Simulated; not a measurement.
# A Si vacancy in beta-Si3N4, 41 atoms, charge −4

Aim: the barrier for an atom's jump, from a relaxed start and a climbing-image band; single points by other levels frame it (PBEsol and HSE06).

Method: density functional theory, PAW datasets, plane waves.

## 1. Starting point

41 atoms (17 Si, 24 N); a = 7.625 Å, b = 7.625 Å, c = 8.731 Å, α = 90.00°, β = 90.00°, γ = 120.00°. All atoms were shaken off their sites by about 0.02 Å along each axis; atoms next to an added one may be pushed further to make room. Defect site 1: (0.232, 0.406, 0.417).

Steps to follow: (2) PBEsol relaxation at the single k point (¼, ¼, ¼), on 1 × NVIDIA H100 80GB HBM3 with 4 threads of AMD EPYC 7R13; (3) HSE06 single point at the single k point (¼, ¼, ¼), on 1 × NVIDIA H100 80GB HBM3 with 4 threads of AMD EPYC 7R13; (4) PBEsol band at the single k point (¼, ¼, ¼), on 1 × NVIDIA H100 80GB HBM3 with 4 threads of AMD EPYC 7R13; (5) HSE06 single point at the single k point (¼, ¼, ¼), on 1 × NVIDIA H100 80GB HBM3 with 4 threads of AMD EPYC 7R13.

## 2. PBEsol relaxation in the fixed cell

File in.yaml:

```yaml
crystal:
  lattice:
    - [7.624715, 0.000000, 0.000000]
    - [-3.812357, 6.603197, 0.000000]
    - [0.000000, 0.000000, 8.731299]
  atoms:
    - { symbol: Si, position: [0.176295, 0.770547, 0.081016] }
    - { symbol: Si, position: [0.173834, 0.767983, 0.414858] }
    - { symbol: Si, position: [0.174242, 0.765175, 0.747398] }
    - { symbol: Si, position: [0.231474, 0.409450, 0.078321] }
    - { symbol: Si, position: [0.227187, 0.403503, 0.746497] }
    - { symbol: Si, position: [0.592535, 0.824986, 0.081442] }
    - { symbol: Si, position: [0.590776, 0.823802, 0.414913] }
    - { symbol: Si, position: [0.595366, 0.832723, 0.748823] }
    - { symbol: Si, position: [0.831177, 0.234173, 0.248917] }
    - { symbol: Si, position: [0.825842, 0.227231, 0.582542] }
    - { symbol: Si, position: [0.823559, 0.227928, 0.914552] }
    - { symbol: Si, position: [0.759981, 0.591161, 0.248816] }
    - { symbol: Si, position: [0.764110, 0.595006, 0.581775] }
    - { symbol: Si, position: [0.765007, 0.594804, 0.919073] }
    - { symbol: Si, position: [0.407016, 0.177656, 0.249222] }
    - { symbol: Si, position: [0.408170, 0.174901, 0.584296] }
    - { symbol: Si, position: [0.407105, 0.172215, 0.919367] }
    - { symbol: N, position: [0.337427, 0.666811, 0.078863] }
    - { symbol: N, position: [0.334272, 0.667415, 0.413013] }
    - { symbol: N, position: [0.328661, 0.668319, 0.748941] }
    - { symbol: N, position: [0.668636, 0.336392, 0.249132] }
    - { symbol: N, position: [0.665643, 0.329186, 0.583118] }
    - { symbol: N, position: [0.668012, 0.333200, 0.920969] }
    - { symbol: N, position: [0.329150, 0.033444, 0.084554] }
    - { symbol: N, position: [0.330638, 0.027446, 0.416095] }
    - { symbol: N, position: [0.338784, 0.032238, 0.751660] }
    - { symbol: N, position: [0.974233, 0.303936, 0.084969] }
    - { symbol: N, position: [0.971183, 0.300941, 0.415670] }
    - { symbol: N, position: [0.971988, 0.298179, 0.751507] }
    - { symbol: N, position: [0.699757, 0.672681, 0.084148] }
    - { symbol: N, position: [0.699258, 0.671407, 0.418871] }
    - { symbol: N, position: [0.697382, 0.667591, 0.748052] }
    - { symbol: N, position: [0.669826, 0.977328, 0.247684] }
    - { symbol: N, position: [0.668408, 0.970999, 0.583892] }
    - { symbol: N, position: [0.675306, 0.971934, 0.913387] }
    - { symbol: N, position: [0.024132, 0.695303, 0.251865] }
    - { symbol: N, position: [0.027744, 0.696675, 0.583500] }
    - { symbol: N, position: [0.028222, 0.694296, 0.913966] }
    - { symbol: N, position: [0.300404, 0.330244, 0.251362] }
    - { symbol: N, position: [0.301444, 0.328097, 0.580013] }
    - { symbol: N, position: [0.300435, 0.327399, 0.918004] }
  symmetry: { detect: false }
kpoints:
  mp_grid: { grid: [1, 1, 1], shift: [0.25, 0.25, 0.25] }
hamiltonian:
  xc: pbesol
total_charge: -4
scf:
  occupations: { method: fermi_dirac, width: 0.01 }
relax:
  f_tol: 0.03
  max_steps: 80
  escape_saddle: false
  adjacent_minimum: "off"
output:
  forces: true
  eigenvalues: true
  populations: true
  charged_corrections: { epsilon: 8 }
```

On the command line:

```
dft run in.yaml --threads 4 --pin off --max-ram 42750MiB --runs-dir r --events-out ev --progress --plain --backend cuda --devices 0, --max-vram 37GiB
```

Standard output:

```text
Pseudopotentials: kind: paw
Functional definition: PBEsol
  exchange = pbesol_x
  correlation = pbesol_c
Crystal: 41 atoms, lattice volume = 439.599 Å³
Basis set: ecut = 420 eV, 8663 PW (Γ), exchange–correlation on 108×108×120 points (8 copies of the dense FFT grid, shifted against one another)
Bands: 137, of which v1, the nominal top of the filled ones, is band 96 counted from 1 (95 counted from 0)
Symmetry: 1 space group operations
k-points: 1
Non-local potential: Si, projectors of the file, l = 0: 2, l = 1: 2, l = 2: 2
Non-local potential: N, projectors of the file, l = 0: 2, l = 1: 2, l = 2: 1
PAW form: soft (Blöchl's): semilocal exchange-correlation on the pseudo side does not see the compensation charge
PAW frozen core: Si, regenerated for the run's functional, and the local potential with it (the file was generated under x = pbe(κ = 0.804, μ = 0.2195149727645171), c = pbe(β = 0.06672455060314922))
PAW frozen core: N, regenerated for the run's functional, and the local potential with it (the file was generated under x = pbe(κ = 0.804, μ = 0.2195149727645171), c = pbe(β = 0.06672455060314922))
PAW one-centre angular grid: Si, 110 points (default); XC on 64 Gauss nodes
PAW one-centre angular grid: N, 110 points (default); XC on 64 Gauss nodes
Initial density: superposition of atomic densities (neutral atoms scaled as one to the charged cell's electrons: chi_scale 0, normalization atom), corrected by the library's trained network
Initial wavefunctions: pseudopotential atomic-orbital guess
Functional: x = pbesol(κ = 0.804, μ = 0.12345679012345678), c = pbesol(β = 0.046)
SCF iter   1: F=—  HF=-19657.429789 eV  |F-HF|=—  |Δ(HF+E_count)|=         —  Δρ=4.21e-2  dr2=1.37e1  ethr=1.77e-3  ⟨swp⟩=6.0  Hψ=638  notcnv=0  defer=18
preconditioner: auto → Resta (q_TF=auto, 2.376 Å⁻¹)  ε∞=4.2  [insulator: Δε(μ)=4.300 eV  Ē_g=13.694 eV  σ=0.010 eV  W_gap=1.00  n_scr=96 (ndim 8)  ℏωp=24.5 eV  f_vac=0.036  D(μ)=0.00/eV (n_scr^D=0)  ε∞_Penn≈4.2]
SCF iter   2: F=—  HF=-19654.019573 eV  |F-HF|=—  |Δ(HF+E_count)|=    3.41e0  Δρ=1.51e-2  dr2=1.35e0  ethr=1.77e-3  ⟨swp⟩=3.0  Hψ=257  notcnv=0  defer=34
SCF iter   3: F=—  HF=-19653.645821 eV  |F-HF|=—  |Δ(HF+E_count)|=   3.74e-1  Δρ=5.87e-3  dr2=4.35e-1  ethr=7.02e-4  ⟨swp⟩=2.0  Hψ=239  notcnv=0  defer=34
SCF iter   4: F=—  HF=-19653.514448 eV  |F-HF|=—  |Δ(HF+E_count)|=   1.31e-1  Δρ=3.43e-3  dr2=5.68e-2  ethr=2.27e-4  ⟨swp⟩=4.0  Hψ=190  notcnv=0  defer=34
SCF iter   5: F=—  HF=-19653.504735 eV  |F-HF|=—  |Δ(HF+E_count)|=   9.71e-3  Δρ=1.00e-3  dr2=4.52e-3  ethr=2.96e-5  ⟨swp⟩=2.0  Hψ=241  notcnv=0  defer=34
SCF iter   6: F=—  HF=-19653.506555 eV  |F-HF|=—  |Δ(HF+E_count)|=   1.82e-3  Δρ=2.91e-4  dr2=5.46e-4  ethr=2.36e-6  ⟨swp⟩=2.0  Hψ=184  notcnv=0  defer=34
SCF iter   7: F=—  HF=-19653.506936 eV  |F-HF|=—  |Δ(HF+E_count)|=   3.81e-4  Δρ=2.60e-4  dr2=3.56e-4  ethr=2.84e-7  ⟨swp⟩=2.0  Hψ=179  notcnv=0  defer=34
SCF iter   8: F=-19653.506960 eV  HF=-19653.506946 eV  |F-HF|=1.35e-5  |Δ(HF+E_count)|=   9.89e-6  Δρ=5.28e-5  dr2=1.83e-5  ethr=1.17e-8  ⟨swp⟩=17.0  Hψ=968  notcnv=0
SCF 1 converged in 8 iterations: F = -19653.506960 eV  dr2 = 1.83e-5
relax step   1: F+E_penalty+E_count = -19653.50695982 eV  Δ(F+E_penalty+E_count) = +0.000e0 eV  max|allowed force component| = 5.196e0 eV/Å  Δτ_max = 0.0000 Å  (8 SCF iters, dr2 threshold 2.25e-5 eV, accepted)
Initial density: handed on by an earlier stage of this run
Initial wavefunctions: those handed on with the density
iter 1 solved again at ethr=1.95e-4 eV; its pass at ethr=3.10e-3 eV (dr2=3.75e-1 eV) is discarded
SCF iter   1: F=—  HF=-19655.971380 eV  |F-HF|=—  |Δ(HF+E_count)|=         —  Δρ=9.89e-3  dr2=3.85e-1  ethr=1.95e-4  ⟨swp⟩=1.0  Hψ=435  notcnv=0  defer=34
preconditioner: auto → Resta (q_TF=auto, 2.376 Å⁻¹)  ε∞=4.1  [insulator: Δε(μ)=3.245 eV  Ē_g=13.894 eV  σ=0.010 eV  W_gap=1.00  n_scr=96 (ndim 8)  ℏωp=24.5 eV  f_vac=0.028  D(μ)=0.00/eV (n_scr^D=0)  ε∞_Penn≈4.1]
SCF iter   2: F=—  HF=-19655.868786 eV  |F-HF|=—  |Δ(HF+E_count)|=   1.03e-1  Δρ=3.88e-3  dr2=8.46e-2  ethr=1.95e-4  ⟨swp⟩=2.0  Hψ=186  notcnv=0  defer=34
SCF iter   3: F=—  HF=-19655.848219 eV  |F-HF|=—  |Δ(HF+E_count)|=   2.06e-2  Δρ=1.87e-3  dr2=1.54e-2  ethr=4.41e-5  ⟨swp⟩=3.0  Hψ=140  notcnv=0  defer=34
SCF iter   4: F=—  HF=-19655.844231 eV  |F-HF|=—  |Δ(HF+E_count)|=   3.99e-3  Δρ=3.93e-4  dr2=9.23e-4  ethr=8.00e-6  ⟨swp⟩=2.0  Hψ=241  notcnv=0  defer=34
SCF iter   5: F=—  HF=-19655.844221 eV  |F-HF|=—  |Δ(HF+E_count)|=   9.54e-6  Δρ=2.31e-4  dr2=2.53e-4  ethr=4.81e-7  ⟨swp⟩=2.0  Hψ=190  notcnv=0  defer=34
SCF iter   6: F=-19655.844190 eV  HF=-19655.844186 eV  |F-HF|=4.10e-6  |Δ(HF+E_count)|=   3.57e-5  Δρ=5.80e-5  dr2=1.81e-5  ethr=5.21e-8  ⟨swp⟩=15.0  Hψ=853  notcnv=0
SCF 2 converged in 6 iterations: F = -19655.844190 eV  dr2 = 1.81e-5
relax step   2: F+E_penalty+E_count = -19655.84418982 eV  Δ(F+E_penalty+E_count) = -2.337e0 eV  max|allowed force component| = 3.300e0 eV/Å  Δτ_max = 0.0931 Å  (6 SCF iters, dr2 threshold 1.00e-4 eV, accepted)
iter 1 solved again at ethr=4.96e-4 eV; its pass at ethr=3.10e-3 eV (dr2=9.53e-1 eV) is discarded
preconditioner: auto → Resta (q_TF=auto, 2.376 Å⁻¹)  ε∞=4.1  [insulator: Δε(μ)=4.016 eV  Ē_g=14.003 eV  σ=0.010 eV  W_gap=1.00  n_scr=96 (ndim 8)  ℏωp=24.5 eV  f_vac=0.030  D(μ)=0.00/eV (n_scr^D=0)  ε∞_Penn≈4.1]
[... from here the SCF cycle lines were not kept, up to the last twenty ...]
relax step   3: F+E_penalty+E_count = -19656.76841450 eV  Δ(F+E_penalty+E_count) = -9.242e-1 eV  max|allowed force component| = 4.032e-1 eV/Å  Δτ_max = 0.2000 Å  (6 SCF iters, dr2 threshold 1.00e-4 eV, accepted)
[... 1 line left out ...]
relax step   4: F+E_penalty+E_count = -19656.45236571 eV  Δ(F+E_penalty+E_count) = +3.160e-1 eV  max|allowed force component| = 3.058e0 eV/Å  Δτ_max = 0.1612 Å  (7 SCF iters, dr2 threshold 1.02e-5 eV, rejected (line search))
[... 11 lines left out ...]
relax step   5: F+E_penalty+E_count = -19656.87989265 eV  Δ(F+E_penalty+E_count) = -1.115e-1 eV  max|allowed force component| = 6.473e-2 eV/Å  Δτ_max = 0.0664 Å  (9 SCF iters, accepted)
SCF iter   1: F=—  HF=-19656.882708 eV  |F-HF|=—  |Δ(HF+E_count)|=         —  Δρ=8.61e-4  dr2=2.55e-3  ethr=1.36e-5  ⟨swp⟩=3.0  Hψ=276  notcnv=0  defer=34
preconditioner: auto → Resta (q_TF=auto, 2.376 Å⁻¹)  ε∞=4.1  [insulator: Δε(μ)=4.034 eV  Ē_g=13.964 eV  σ=0.010 eV  W_gap=1.00  n_scr=96 (ndim 8)  ℏωp=24.5 eV  f_vac=0.030  D(μ)=0.00/eV (n_scr^D=0)  ε∞_Penn≈4.1]
SCF iter   2: F=—  HF=-19656.882062 eV  |F-HF|=—  |Δ(HF+E_count)|=   6.47e-4  Δρ=4.59e-4  dr2=7.10e-4  ethr=1.33e-6  ⟨swp⟩=1.0  Hψ=158  notcnv=0  defer=34
SCF iter   3: F=—  HF=-19656.881330 eV  |F-HF|=—  |Δ(HF+E_count)|=   7.32e-4  Δρ=1.20e-4  dr2=5.32e-5  ethr=3.70e-7  ⟨swp⟩=2.0  Hψ=179  notcnv=0  defer=34
SCF iter   4: F=—  HF=-19656.881494 eV  |F-HF|=—  |Δ(HF+E_count)|=   1.64e-4  Δρ=3.30e-5  dr2=3.34e-6  ethr=2.77e-8  ⟨swp⟩=2.0  Hψ=190  notcnv=0  defer=34
SCF iter   5: F=—  HF=-19656.881495 eV  |F-HF|=—  |Δ(HF+E_count)|=   6.07e-7  Δρ=9.29e-6  dr2=3.66e-7  ethr=1.74e-9  ⟨swp⟩=2.0  Hψ=179  notcnv=0  defer=34
SCF iter   6: F=-19656.881495 eV  HF=-19656.881495 eV  |F-HF|=2.32e-8  |Δ(HF+E_count)|=   1.33e-8  Δρ=4.29e-6  dr2=7.74e-8  ethr=5.21e-11  ⟨swp⟩=13.0  Hψ=743  notcnv=0
SCF 6 converged in 6 iterations: F = -19656.881495 eV  dr2 = 7.74e-8
relax step   6: F+E_penalty+E_count = -19656.88149454 eV  Δ(F+E_penalty+E_count) = -1.602e-3 eV  max|allowed force component| = 1.993e-2 eV/Å  Δτ_max = 0.0110 Å  (6 SCF iters, accepted)
SCF converged after 6 iterations
Free energy (F): -19656.881495 eV
Harris-Foulkes:  -19656.881495 eV  (|F-HF|=2.32e-8)
Internal energy: -19656.881495 eV  (E = F + TS)
E sigma→0 (E₀):  -19656.881495 eV
Fermi energy:    10.225379 eV
--- Per-component energies (eV) ---
  E_band       = 106.180024
  E_kinetic    = 4054.783504
  E_local      = -6619.640650  (includes V_loc(G=0)·N_el)
  E_nonlocal   = 1530.537121
  E_hartree    = 2195.728632
  E_xc         = -2438.547480
  E_vxc        = -2725.827515  (∫ρ·V_xc dr)
  E_paw        = -11442.036381  (= ΣΔE_a)
  E_vpaw       = -525.137310  (= ΣTr[D̂ρ^β])
  E_aug_tail   = 0.002437  (compensation charges beyond the density's cutoff)
  E_ewald      = -6938.919581
  E_core_change = 1.210903  (= ΣΔE_core)
  E_smearing   = -0.000000  (= −TS)
  E_closure    = 0.000000  (closes the sum)
  E_deformation_potential = -62.858841  (in the stress; not in F)
  Σ components = -19656.881495   (vs F -19656.881495, Δ=0.00e0)
--- Forces (eV/Å), atoms counted from 1 ---
  atom   1  Si    -0.00220828     0.00131173    -0.01310969
  atom   2  Si    -0.00226819     0.00757853     0.00097481
  atom   3  Si    -0.00606849     0.00213611     0.01181694
  atom   4  Si     0.00942801    -0.01242287     0.00246619
  atom   5  Si     0.00883291    -0.01147061    -0.00500317
  atom   6  Si    -0.01116232     0.00667781     0.00186452
  atom   7  Si     0.01659290    -0.00440662    -0.00037549
  atom   8  Si    -0.00562990     0.00472611    -0.00010593
  atom   9  Si     0.00254826    -0.00515609    -0.00333966
  atom  10  Si     0.00060294    -0.00044916     0.00204939
  atom  11  Si    -0.01085051     0.00083273     0.00140153
  atom  12  Si     0.01125996    -0.00688952     0.00234026
  atom  13  Si     0.00999797    -0.00370491    -0.00222997
  atom  14  Si     0.00611132    -0.00199589    -0.00214097
  atom  15  Si    -0.00323029     0.01992812     0.00165080
  atom  16  Si    -0.00682620     0.01502059    -0.00027357
  atom  17  Si     0.00003460    -0.00620048     0.00138938
  atom  18  N      0.00231394    -0.00821260     0.01610136
  atom  19  N     -0.00512646     0.00604229    -0.00038651
  atom  20  N      0.00142515    -0.00478997    -0.01286287
  atom  21  N     -0.00392089     0.00227180    -0.00009430
  atom  22  N     -0.00050086     0.00118807    -0.00092157
  atom  23  N      0.00069187     0.00444111     0.00041952
  atom  24  N      0.00035327    -0.00045330     0.00238115
  atom  25  N     -0.00821968     0.01312756    -0.00194251
  atom  26  N     -0.00106136     0.00230896    -0.00346489
  atom  27  N      0.00025706    -0.00411446    -0.00688146
  atom  28  N     -0.00160552    -0.01309423     0.00101308
  atom  29  N      0.00368913    -0.00373258     0.00679209
  atom  30  N      0.00115960     0.01117572     0.00364059
  atom  31  N      0.00065416     0.00710618    -0.00526308
  atom  32  N     -0.00104336     0.01062712     0.00068332
  atom  33  N      0.00748226     0.00099773    -0.00054677
  atom  34  N      0.00441289     0.00306122    -0.00049561
  atom  35  N      0.00341947    -0.00280344     0.00167664
  atom  36  N     -0.00402087    -0.00254137     0.00329283
  atom  37  N     -0.00300402    -0.00603720    -0.00409353
  atom  38  N     -0.00345740    -0.00094696     0.00260974
  atom  39  N      0.00011275    -0.00906019    -0.00433399
  atom  40  N     -0.00169141    -0.01208903     0.00689457
  atom  41  N     -0.00949159    -0.00000080    -0.00363580
  max |Σ_I F_I| component: 4.26e-5 eV/Å
--- Charged-cell corrections in eV (Makov–Payne, q = -4.000 e, ε = 8.000) ---
  F (periodic)     = -19656.881495  (uncorrected; the corrections below are reported, never added to it)
  E_corr1          = +5.336599  (monopole, q²α_M/2εL)
  F Makov-Payne    = -19651.544895  (F + E_corr1; no measured alignment; for a localised charge, not one spread in a band: unchecked)
--- Band table (eV) ---
  k-point 0: bands = ["-10.3306", "-9.8670", "-9.5966", "-9.4965", "-9.0960", "-8.7135", "-8.6419", "-8.5174", "-8.2239", "-8.1428", "-7.9763", "-7.7125", "-7.5512", "-7.4957", "-7.3963", "-7.2191", "-7.1483", "-7.0628", "-6.9860", "-6.8894", "-6.0109", "-5.8184", "-5.6941", "-5.4434", "-2.1988", "-1.6582", "-1.5981", "-1.3935", "-1.2033", "-0.9323", "-0.7066", "-0.6038", "-0.5251", "-0.3139", "-0.1460", "0.4037", "0.5185", "0.7160", "0.8241", "0.8974", "1.1265", "1.2804", "1.4025", "1.5753", "1.6394", "1.7448", "1.9821", "2.0336", "2.2183", "2.3654", "2.4560", "2.5254", "2.6488", "2.7018", "2.7672", "2.9321", "2.9568", "3.0106", "3.1700", "3.2492", "3.3742", "3.6040", "3.6650", "3.7689", "3.8296", "4.1055", "4.1863", "4.2483", "4.4129", "4.4492", "4.5662", "4.6589", "4.9166", "5.0079", "5.0836", "5.3362", "5.4799", "5.5605", "5.6720", "5.7600", "5.8777", "5.9752", "6.0569", "6.1899", "6.2778", "6.4520", "6.5448", "6.6473", "6.9085", "7.2277", "7.2973", "7.4146", "7.6152", "7.9066", "7.9694", "8.2077", "12.2431", "12.3202", "12.4437", "12.5610", "12.6909", "12.7637", "12.9539", "13.1757", "13.2467", "13.3262", "13.4701", "13.5370", "13.5992", "13.7287", "13.7767", "13.9303", "14.0616", "14.2120", "14.3342", "14.5046", "14.5853", "14.6475", "14.7434", "14.7804", "14.9115", "15.0146", "15.1932", "15.3607", "15.3991", "15.5397", "15.6380", "15.7400", "15.8177", "16.0601", "16.1048", "16.2555", "16.3109", "16.3531", "16.5348", "16.5770", "16.7773"]
--- Relaxed structure (6 steps of the walk, 5 accepted, 0 SCFs on fresh bases) ---
  F+E_penalty+E_count = -19656.88149454 eV   max|allowed force component| = 1.993e-2 eV/Å
  atoms:
    - { symbol: Si, position: [0.17334645263613482, 0.764561259993977, 0.08436477751952529] }
    - { symbol: Si, position: [0.17965759823364705, 0.7684843873918665, 0.4160069301103855] }
[... 1 atom left out ...]
    - { symbol: Si, position: [0.23196011372733646, 0.4020261319893271, 0.08889365506971975] }
    - { symbol: Si, position: [0.23199801329665107, 0.40200882621986334, 0.7431689764530802] }
[... 1 atom left out ...]
    - { symbol: Si, position: [0.5839018454191055, 0.8209848462766404, 0.4159227184713125] }
[... 1 atom left out ...]
    - { symbol: Si, position: [0.8313965920245218, 0.23201047094153887, 0.25670406048986466] }
[... 9 atoms left out ...]
    - { symbol: N, position: [0.3385030554460982, 0.6858997425549513, 0.4156006457137245] }
[... 8 atoms left out ...]
    - { symbol: N, position: [0.9606138153791084, 0.2919190134277408, 0.4159919293792993] }
[... 10 atoms left out ...]
    - { symbol: N, position: [0.323536538780978, 0.34213364016489867, 0.23360176359905846] }
    - { symbol: N, position: [0.3236169182249156, 0.34213065061228765, 0.5984995491434932] }
[... 1 atom left out; the next input holds them all, rounded ...]
--- Löwdin populations: 41 sites ---
  site symbol       q [e]
     0     Si      2.6459
     1     Si      2.6872
     2     Si      2.6462
     3     Si      2.6570
     4     Si      2.6575
     5     Si      2.6335
     6     Si      2.6614
     7     Si      2.6336
     8     Si      2.6759
     9     Si      2.6763
    10     Si      2.6501
    11     Si      2.6393
    12     Si      2.6392
    13     Si      2.6414
    14     Si      2.6658
    15     Si      2.6657
    16     Si      2.6399
    17      N      5.9915
    18      N      6.0112
    19      N      5.9917
    20      N      6.0065
    21      N      6.0066
    22      N      5.9901
    23      N      5.9931
    24      N      5.9958
    25      N      5.9935
    26      N      5.9966
    27      N      5.9946
    28      N      5.9961
    29      N      5.9830
    30      N      5.9731
    31      N      5.9832
    32      N      5.9999
    33      N      5.9999
    34      N      5.9907
    35      N      5.9834
    36      N      5.9834
    37      N      5.9887
    38      N      6.0191
    39      N      6.0206
    40      N      6.0120
  spilling = 0.015520 (of n_electrons = 192.000000)
```

Wall time 21 s (1 × NVIDIA H100 80GB HBM3 with 4 threads of AMD EPYC 7R13, shared host); peak host memory 1.3 GiB.

The walk:

| accepted step | energy change (eV) | largest force component (eV/Å) | SCF cycles |
| --- | --- | --- | --- |
| 1 | 0.000 | 5.196 | 8 |
| 2 | -2.337 | 3.300 | 6 |
| 3 | -3.261 | 0.403 | 6 |
| 4 | -3.373 | 0.065 | 9 |
| 5 | -3.375 | 0.020 | 6 |

Largest shifts, less the median shift:

```
atom  shift (Å)      dx      dy      dz
 N40      0.223   0.115   0.101   0.161
 N39      0.221   0.131   0.087  -0.155
 N19      0.138  -0.039   0.130   0.023
 N25      0.122  -0.101   0.068   0.000
 Si4      0.106   0.032  -0.041   0.092
 N33      0.090   0.066  -0.057  -0.021
 N24      0.084   0.061  -0.049  -0.031
Si16      0.081  -0.063   0.049  -0.012
```

Distances from the vacant site:

```csv
atom,before (Å),after (Å),own shift (Å)
N28,1.736,1.802,0.075
N19,1.738,1.864,0.130
N40,1.727,1.893,0.219
N39,1.729,1.902,0.218
Si5,2.880,2.851,0.052
Si4,2.954,2.862,0.109
Si7,2.983,2.950,0.046
Si2,3.006,2.983,0.044
```

Top filled level 8.208 eV, lowest empty level 12.243 eV: 4.04 eV apart at the single k point (¼, ¼, ¼). This point lies off Γ, so the spacing can exceed the gap by much.

(Continued in part 2 of 4.)
